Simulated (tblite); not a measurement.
# GFN1-xTB run of C4H4Si (Si(CCH)2H2)

What is the energy change on altering one bond length of C4H4Si (Si(CCH)2H2) at GFN1-xTB? 

The results are computed with tblite 0.8.0.

9 further runs of the same task are left out: 9 set aside as unsound or not needed.

## Step 1: The molecule

The species is C4H4Si (9 atoms), meant as a singlet with charge 0. SMILES: `[H][Si]([H])(C#C)C#C`. Geometry: relaxed at GFN2-xTB.

Bond lengths: Si1–C2 1.851 Å, C2–C3 1.202 Å, Si1–C5 1.851 Å, C5–C6 1.202 Å, C3–H4 1.052 Å, C6–H7 1.052 Å, Si1–H8 1.468 Å, Si1–H9 1.468 Å. Angles: Si1–C2–C3 179.1°, C2–Si1–C5 107.0°, Si1–C5–C6 178.9°, C2–Si1–H8 109.2°, C2–Si1–H9 109.3°, C5–Si1–H8 109.2°, C5–Si1–H9 109.3°, C2–C3–H4 179.4°, C5–C6–H7 179.3°, H8–Si1–H9 112.7°.

## Step 2: Energy and gradient at GFN1-xTB

Input file calc.py:

```python
# GFN1-xTB energy and gradient
import json
import numpy as np
from tblite.interface import Calculator

symbols = ["Si", "C", "C", "H", "C", "C", "H", "H", "H"]
numbers = np.array([14, 6, 6, 1, 6, 6, 1, 1, 1])
positions = np.array([
    [-0.827880, -0.005320, -0.562630],
    [-0.754720, -0.025630, 1.286720],
    [-0.726630, -0.040020, 2.487990],
    [-0.691470, -0.050700, 3.539720],
    [0.919470, 0.027640, -1.172880],
    [2.045840, 0.047420, -1.591520],
    [3.036530, 0.065350, -1.946240],
    [-1.518040, 1.212660, -1.005470],
    [-1.483110, -1.231390, -1.035690],
]) / 0.529177210903

calculator = Calculator("GFN1-xTB", numbers, positions, charge=0, uhf=0)
calculator.set("verbosity", 0)
calculator.set("accuracy", 0.1)
calculator.add("spin-polarization", 1.0)
res = calculator.singlepoint()

print(f"Total energy: {res.get('energy') * 27.211386:.8f} eV")
eps = np.atleast_2d(res.get("orbital-energies")) * 27.211386
occ = np.atleast_2d(res.get("orbital-occupations"))
filled = occ.sum(axis=0) if eps.shape[0] == 1 else occ[0]
homo = np.nonzero(filled > 0.5)[0].max()
print("  MO   occupation   energy/eV")
for i in range(max(0, homo - 4), min(eps.shape[1], homo + 5)):
    print(f"{i + 1:4d} {filled[i]:10.4f} {eps[0, i]:12.4f}")
mu = res.get("dipole") * 2.541746
print(f"|mu|: {np.linalg.norm(mu):.4f} D, components " + " ".join(f"{c:.4f}" for c in mu))
q = res.get("charges")
g = res.get("gradient")
print("atom     charge      dE/dx        dE/dy        dE/dz   (Eh/bohr)")
for i, s in enumerate(symbols):
    print(f"{s:<2}{i + 1:<3} {q[i]:9.4f} {g[i, 0]:12.7f} {g[i, 1]:12.7f} {g[i, 2]:12.7f}")
print(f"gradient norm {np.linalg.norm(g):.6f} Eh/bohr")
out = {k: np.asarray(res.get(k)).tolist() for k in ("energy", "gradient", "charges", "dipole", "orbital-energies", "orbital-occupations")}
out.update(symbols=symbols, positions=(positions * 0.529177210903).tolist())
json.dump(out, open("results.json", "w"))
```

On the command line:

```console
$ python calc.py
```

Output:

```text
Total energy: -335.65035791 eV
  MO   occupation   energy/eV
   8     1.0000     -13.0692
   9     1.0000     -12.7007
  10     1.0000     -12.5856
  11     1.0000     -12.5079
  12     1.0000     -12.3654
  13     0.0000      -7.0620
  14     0.0000      -6.9698
  15     0.0000      -6.4350
  16     0.0000      -6.3876
|mu|: 0.5743 D, components 0.4756 -0.0008 0.3218
atom     charge      dE/dx        dE/dy        dE/dz   (Eh/bohr)
Si1      0.2464   -0.0006685   -0.0000311   -0.0003949
C 2     -0.0981    0.0020756   -0.0002343    0.0275710
C 3     -0.0199   -0.0007735    0.0001158   -0.0159442
H 4      0.0570   -0.0001291    0.0001114   -0.0067440
C 5     -0.0981    0.0262311    0.0005037   -0.0080942
C 6     -0.0199   -0.0148918   -0.0002802    0.0050225
H 7      0.0570   -0.0062620   -0.0001105    0.0023716
H 8     -0.0621   -0.0028561    0.0061965   -0.0017905
H 9     -0.0621   -0.0027256   -0.0062714   -0.0019974
gradient norm 0.047029 Eh/bohr
```

Run time: 0.27 s. Hardware: 1 thread of Intel Xeon at 2.50GHz (Skylake/Cascade Lake), shared host.

## Step 3: The distorted shape

Input file input.xyz:

```xyz
9
start geometry
Si    -1.391043    -0.015210    -0.353318
C     -1.317883    -0.035520     1.496032
C     -1.289793    -0.049910     2.697302
H     -1.254633    -0.060590     3.749032
C      0.356307     0.017750    -0.963568
C      2.045840     0.047420    -1.591520
H      3.036530     0.065350    -1.946240
H     -2.081203     1.202770    -0.796158
H     -2.046273    -1.241280    -0.826378
```

Input file script.py:

```python
"""GFN1-xTB energy and gradient"""
import json
import numpy as np
from tblite.interface import Calculator
from tblite.interface import symbols_to_numbers

symbols = list(map(str, np.loadtxt("input.xyz", skiprows=2, usecols=0, dtype=str, ndmin=1)))
numbers = np.array(symbols_to_numbers(symbols))
positions = np.loadtxt("input.xyz", skiprows=2, usecols=(1, 2, 3), ndmin=2) / 0.529177210903

xtb = Calculator("GFN1-xTB", numbers, positions, charge=0, uhf=0)
xtb.set("accuracy", 0.1)
xtb.add("spin-polarization", 1.0)
wfn = xtb.singlepoint()

print(f"E(total): {wfn.get('energy') * 627.5095:.8f} kcal/mol")
eps = np.atleast_2d(wfn.get("orbital-energies")) * 27.211386
occ = np.atleast_2d(wfn.get("orbital-occupations"))
filled = occ.sum(axis=0) if eps.shape[0] == 1 else occ[0]
homo = np.nonzero(filled > 0.5)[0].max()
print("  MO   occupation   energy/eV")
for i in range(max(0, homo - 4), min(eps.shape[1], homo + 5)):
    print(f"{i + 1:4d} {filled[i]:10.4f} {eps[0, i]:12.4f}")
mu = wfn.get("dipole") * 2.541746
print(f"dipole: {np.linalg.norm(mu):.4f} D, components " + " ".join(f"{c:.4f}" for c in mu))
q = wfn.get("charges")
g = wfn.get("gradient")
print("atom     charge      dE/dx        dE/dy        dE/dz   (Eh/bohr)")
for i, s in enumerate(symbols):
    print(f"{s:<2}{i + 1:<3} {q[i]:9.4f} {g[i, 0]:12.7f} {g[i, 1]:12.7f} {g[i, 2]:12.7f}")
print(f"gradient norm {np.linalg.norm(g):.6f} Eh/bohr")
out = {k: np.asarray(wfn.get(k)).tolist() for k in ("energy", "gradient", "charges", "dipole", "orbital-energies", "orbital-occupations")}
out.update(symbols=symbols, positions=(positions * 0.529177210903).tolist())
json.dump(out, open("results.json", "w"))
```

On the command line:

```console
$ python script.py
```

Output:

```text
------------------------------------------------------------
  cycle        total energy    energy error   density error
------------------------------------------------------------
      1     -12.04782471355  -1.2246972E+01   4.2573075E-01
      2     -11.54600727781   5.0181744E-01   4.6155594E-01
      3     -11.55662792540  -1.0620648E-02   3.9346986E-01
      4     -12.07644323592  -5.1981531E-01   6.8454140E-02
      5     -12.09581597497  -1.9372739E-02   5.4296017E-03
      6     -12.09574665255   6.9322414E-05   6.2804818E-03
      7     -12.09583491135  -8.8258794E-05   3.0682660E-03
      8     -12.09586698691  -3.2075565E-05   5.4529454E-04
      9     -12.09586836731  -1.3804003E-06   2.7782723E-04
     10     -12.09586861067  -2.4335912E-07   9.1291727E-05
     11     -12.09586864030  -2.9627065E-08   1.9830967E-05
     12     -12.09586864062  -3.1940317E-10   1.7495349E-05
     13     -12.09586864179  -1.1705872E-09   2.6307953E-06
     14     -12.09586864182  -2.5849545E-11   2.9033141E-07
------------------------------------------------------------

 total:                                   0.019 sec
E(total): -7590.27248349 kcal/mol
  MO   occupation   energy/eV
   8     1.0000     -12.8655
   9     1.0000     -12.4989
  10     1.0000     -12.3618
  11     1.0000     -11.0392
  12     1.0000     -11.0387
  13     0.0000      -9.2875
  14     0.0000      -9.2865
  15     0.0000      -7.0218
  16     0.0000      -6.5459
dipole: 0.7070 D, components 0.6868 0.0047 0.1681
atom     charge      dE/dx        dE/dy        dE/dz   (Eh/bohr)
Si1      0.2249   -0.0214483   -0.0004154    0.0088174
C 2     -0.0943    0.0016923   -0.0002225    0.0260352
C 3     -0.0280   -0.0010597    0.0001058   -0.0154478
H 4      0.0552    0.0000016    0.0001127   -0.0067241
C 5     -0.0722   -0.1949809   -0.0034116    0.0734460
C 6     -0.0384    0.2272021    0.0040216   -0.0835340
H 7      0.0735   -0.0040277   -0.0000882    0.0009721
H 8     -0.0604   -0.0037643    0.0062544   -0.0016761
H 9     -0.0603   -0.0036150   -0.0063568   -0.0018889
gradient norm 0.321982 Eh/bohr
```

Wall time 0.33 s (1 thread of Intel Xeon at 2.50GHz (Skylake/Cascade Lake), shared host).

## Step 4: Summary of results

At GFN1-xTB:

```
                                                         quantity         value
                                        first shape: total energy  -12.33492 Eh
                                       first shape: dipole moment        0.57 D
                                         first shape: HOMO energy     -12.37 eV
                                         first shape: LUMO energy      -7.06 eV
                                       first shape: HOMO–LUMO gap       5.30 eV
                            first shape: largest force on an atom    1.422 eV/Å
                                    distorted shape: total energy  -12.09587 Eh
                                   distorted shape: dipole moment        0.71 D
                                     distorted shape: HOMO energy     -11.04 eV
                                     distorted shape: LUMO energy      -9.29 eV
                                   distorted shape: HOMO–LUMO gap       1.75 eV
                        distorted shape: largest force on an atom   12.450 eV/Å
energy change with the C5–C6 bond stretched from 1.202 to 1.803 Å      6.505 eV
```

With the C5–C6 bond stretched from 1.202 to 1.803 Å the energy rises by 6.51 eV (628 kJ/mol). The first shape isn't relaxed at this level, so the change isn't measured from a minimum. The largest force (first shape) is 1.42 eV/Å: the shape isn't a stationary point for this species at this level. Mulliken charges (first shape) run from -0.10 on C5 to +0.25 on Si1. Mulliken charges (distorted shape) run from -0.09 on C2 to +0.22 on Si1.
